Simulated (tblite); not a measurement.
# AlPH3F3 (SMILES [F][Al]([F])([F])<-[PH3]): GFN2-xTB

Aim: the energy difference between two shapes of AlPH3F3 at GFN2-xTB, from 2 runs. Input form: a Python script.

The calculation is run with tblite 0.8.0.

10 further runs of the same task are left out: 5 that didn't finish, 5 set aside as unsound or not needed.

## Step 1: The structure to begin with

The species is AlPH3F3 (8 atoms), meant as a singlet with charge 0. SMILES: `[F][Al]([F])([F])<-[PH3]`. Geometry: a GFN2-xTB relaxation, a rough one for these elements and not checked as a minimum.

Bond lengths: Al1–P2 2.449 Å, Al1–F6 1.648 Å, Al1–F7 1.648 Å, Al1–F8 1.648 Å, P2–H3 1.379 Å, P2–H4 1.379 Å, P2–H5 1.379 Å. Some angles: P2–Al1–F6 99.1°, P2–Al1–F7 99.4°, P2–Al1–F8 98.8°, F6–Al1–F7 117.4°, F6–Al1–F8 117.6°, F7–Al1–F8 117.6°, Al1–P2–H3 120.1°, Al1–P2–H4 119.2°, Al1–P2–H5 119.8°, H3–P2–H4 97.6°.

## Step 2: The charge distribution at GFN2-xTB

Input file run.py:

```python
import json
import numpy as np
from tblite.interface import Calculator
from tblite.interface import symbols_to_numbers

geometry = """
Al    -0.004300     0.010400    -1.382480
P      0.002280    -0.002730     1.066540
H      0.682730     0.974790     1.761480
H      0.521700    -1.093330     1.731310
H     -1.189270     0.078540     1.755690
F      1.622300    -0.012930    -1.648700
F     -0.796070     1.432310    -1.642990
F     -0.839370    -1.387040    -1.640850
"""
lines = [l.split() for l in geometry.strip().splitlines()]
symbols = [l[0] for l in lines]
numbers = np.array(symbols_to_numbers(symbols))
positions = np.array([l[1:4] for l in lines], float) / 0.5291772

xtb = Calculator("GFN2-xTB", numbers, positions, charge=0, uhf=0)
xtb.set("verbosity", 0)
xtb.add("bond-orders")
xtb.add("molecular-multipoles")
wfn = xtb.singlepoint()

thr = 0.2
print(f"total energy: {wfn.get('energy') * 627.5095:.8f} kcal/mol")
eps = np.atleast_2d(wfn.get("orbital-energies")) * 27.211386
occ = np.atleast_2d(wfn.get("orbital-occupations"))
filled = occ.sum(axis=0) if eps.shape[0] == 1 else occ[0]
homo = np.nonzero(filled > 0.5)[0].max()
print("  MO   occupation   energy/eV")
for i in range(max(0, homo - 4), min(eps.shape[1], homo + 5)):
    print(f"{i + 1:4d} {filled[i]:10.4f} {eps[0, i]:12.4f}")
mu = wfn.get("dipole") * 2.541746
print(f"Dipole moment: {np.linalg.norm(mu):.4f} D, components " + " ".join(f"{c:.4f}" for c in mu))
q = wfn.get("charges")
print("atom     charge    atomic energy/Eh")
for i, (s, e) in enumerate(zip(symbols, wfn.get("energies"))):
    print(f"{s:<2}{i + 1:<3} {q[i]:9.4f} {e:14.6f}")
bo = wfn.get("bond-orders")
bo = bo[..., 0] if bo.ndim == 3 else bo
print("Bond orders above {}:".format(thr))
for i in range(len(symbols)):
    for k in range(i):
        if bo[i, k] > thr:
            print(f"  {symbols[k]}{k + 1}-{symbols[i]}{i + 1}  {bo[i, k]:.3f}")
print("traceless quadrupole (xx xy yy xz yz zz, e bohr^2):", np.round(wfn.get("quadrupole"), 4))
out = {k: np.asarray(wfn.get(k)).tolist() for k in ("energy", "gradient", "charges", "dipole", "orbital-energies", "orbital-occupations", "bond-orders", "energies", "quadrupole")}
out.update(symbols=symbols, positions=(positions * 0.529177210903).tolist())
json.dump(out, open("results.json", "w"))
```

On the command line:

```sh
$ python run.py
```

Output:

```text
total energy: -12282.27736835 kcal/mol
  MO   occupation   energy/eV
  12     2.0000     -13.3157
  13     2.0000     -13.0669
  14     2.0000     -13.0633
  15     2.0000     -12.9567
  16     2.0000     -12.6611
  17     0.0000      -6.6425
  18     0.0000      -6.6340
  19     0.0000      -3.9330
  20     0.0000      -2.9637
Dipole moment: 6.3153 D, components 0.0135 -0.0428 6.3151
atom     charge    atomic energy/Eh
Al1      0.5022      -1.401558
P 2      0.1731      -2.547158
H 3      0.0668      -0.451166
H 4      0.0667      -0.451233
H 5      0.0668      -0.451166
F 6     -0.2919      -4.756962
F 7     -0.2918      -4.756912
F 8     -0.2919      -4.756898
Bond orders above 0.2:
  Al1-P2  0.474
  P2-H3  0.937
  P2-H4  0.938
  P2-H5  0.937
  Al1-F6  1.148
  Al1-F7  1.148
  Al1-F8  1.148
traceless quadrupole (xx xy yy xz yz zz, e bohr^2): [-1.6715 -0.0101 -1.6873  0.0319  0.079   3.3589]
```

Wall time 0.16 s (1 thread of Intel Xeon Platinum 8488C (Sapphire Rapids), shared host).

Atomic charges (e):

```tsv
atom	Mulliken
Al1	+0.502
P2	+0.173
H3	+0.067
H4	+0.067
H5	+0.067
F6	-0.292
F7	-0.292
F8	-0.292
```

## Step 3: The distorted shape

Input file calc.py:

```python
# GFN2-xTB single point with population analysis
import json
import numpy as np
from tblite.interface import Calculator
from tblite.interface import symbols_to_numbers

geometry = """
Al    -0.004944     0.044208    -1.391480
P     -0.014286    -0.011249     1.046580
H      0.694334     0.986088     1.773712
H      0.517136    -1.064593     1.704556
H     -1.184521     0.065794     1.746782
F      1.631535     0.000826    -1.659130
F     -0.820199     1.395014    -1.647598
F     -0.858516    -1.376782    -1.624242
"""
lines = [l.split() for l in geometry.strip().splitlines()]
symbols = [l[0] for l in lines]
numbers = np.array(symbols_to_numbers(symbols))
positions = np.array([l[1:4] for l in lines], float) / 0.52917721

calculator = Calculator("GFN2-xTB", numbers, positions, charge=0, uhf=0)
calculator.add("bond-orders")
calculator.add("molecular-multipoles")
sp = calculator.singlepoint()

thr = 0.3
print(f"E(total): {sp.get('energy') * 2625.4996:.8f} kJ/mol")
eps = np.atleast_2d(sp.get("orbital-energies")) * 27.211386
occ = np.atleast_2d(sp.get("orbital-occupations"))
filled = occ.sum(axis=0) if eps.shape[0] == 1 else occ[0]
homo = np.nonzero(filled > 0.5)[0].max()
print("  MO   occupation   energy/eV")
for i in range(max(0, homo - 4), min(eps.shape[1], homo + 5)):
    print(f"{i + 1:4d} {filled[i]:10.4f} {eps[0, i]:12.4f}")
mu = sp.get("dipole") * 2.541746
print(f"Dipole moment: {np.linalg.norm(mu):.4f} D, components " + " ".join(f"{c:.4f}" for c in mu))
q = sp.get("charges")
print("atom     charge    atomic energy/Eh")
for i, (s, e) in enumerate(zip(symbols, sp.get("energies"))):
    print(f"{s:<2}{i + 1:<3} {q[i]:9.4f} {e:14.6f}")
bo = sp.get("bond-orders")
bo = bo[..., 0] if bo.ndim == 3 else bo
print("Wiberg-Mayer bond orders above {}:".format(thr))
for i in range(len(symbols)):
    for k in range(i):
        if bo[i, k] > thr:
            print(f"  {symbols[k]}{k + 1}-{symbols[i]}{i + 1}  {bo[i, k]:.3f}")
print("traceless quadrupole (xx xy yy xz yz zz, e bohr^2):", np.round(sp.get("quadrupole"), 4))
out = {k: np.asarray(sp.get(k)).tolist() for k in ("energy", "gradient", "charges", "dipole", "orbital-energies", "orbital-occupations", "bond-orders", "energies", "quadrupole")}
out.update(symbols=symbols, positions=(positions * 0.529177210903).tolist())
json.dump(out, open("results.json", "w"))
```

On the command line:

```sh
$ python calc.py
```

Output:

```text
------------------------------------------------------------
  cycle        total energy    energy error   density error
------------------------------------------------------------
      1     -19.38433822608  -1.9463082E+01   3.1741818E-01
      2     -19.54162210961  -1.5728388E-01   2.5543851E-01
      3     -19.56664836483  -2.5026255E-02   1.7273251E-01
      4     -19.56886227913  -2.2139143E-03   3.2468457E-02
      5     -19.56917942122  -3.1714209E-04   1.4061669E-02
      6     -19.57012824478  -9.4882356E-04   1.1507196E-02
      7     -19.57020424154  -7.5996759E-05   4.3600268E-03
      8     -19.57027258949  -6.8347955E-05   3.4041623E-04
      9     -19.57027256074   2.8745941E-08   2.1718792E-04
     10     -19.57027267723  -1.1648926E-07   7.2779688E-05
     11     -19.57027268007  -2.8407356E-09   1.4204120E-05
------------------------------------------------------------

 total:                                   0.008 sec
E(total): -51381.74309343 kJ/mol
  MO   occupation   energy/eV
  12     2.0000     -13.2383
  13     2.0000     -13.1406
  14     2.0000     -13.0115
  15     2.0000     -12.9244
  16     2.0000     -12.6608
  17     0.0000      -6.7765
  18     0.0000      -6.5262
  19     0.0000      -3.9167
  20     0.0000      -2.9915
Dipole moment: 6.1758 D, components 0.0246 0.2115 6.1721
atom     charge    atomic energy/Eh
Al1      0.5026      -1.401514
P 2      0.1742      -2.546813
H 3      0.0535      -0.454632
H 4      0.0714      -0.449853
H 5      0.0703      -0.450016
F 6     -0.2920      -4.757574
F 7     -0.2760      -4.746886
F 8     -0.3039      -4.762985
Wiberg-Mayer bond orders above 0.3:
  Al1-P2  0.471
  P2-H3  0.940
  P2-H4  0.938
  P2-H5  0.936
  Al1-F6  1.147
  Al1-F7  1.176
  Al1-F8  1.124
traceless quadrupole (xx xy yy xz yz zz, e bohr^2): [-2.0001 -0.4835 -1.3936 -0.2939 -1.2749  3.3937]
```

It took 0.2 s on 1 thread of Intel Xeon Platinum 8488C (Sapphire Rapids), shared host.

Atomic charges (e):

```tsv
atom	Mulliken
Al1	+0.503
P2	+0.174
H3	+0.054
H4	+0.071
H5	+0.070
F6	-0.292
F7	-0.276
F8	-0.304
```

## Step 4: Summary of results

At GFN2-xTB:

```
                                 quantity         value
                first shape: total energy  -19.57305 Eh
               first shape: dipole moment        6.32 D
                 first shape: HOMO energy     -12.66 eV
                 first shape: LUMO energy      -6.64 eV
               first shape: HOMO–LUMO gap       6.02 eV
    first shape: largest force on an atom    0.010 eV/Å
            distorted shape: total energy  -19.57027 Eh
           distorted shape: dipole moment        6.18 D
             distorted shape: HOMO energy     -12.66 eV
             distorted shape: LUMO energy      -6.78 eV
           distorted shape: HOMO–LUMO gap       5.88 eV
distorted shape: largest force on an atom    1.810 eV/Å
   energy change with the atoms displaced      0.076 eV
```

With the atoms displaced the energy rises by 0.08 eV (1.7 kcal/mol).
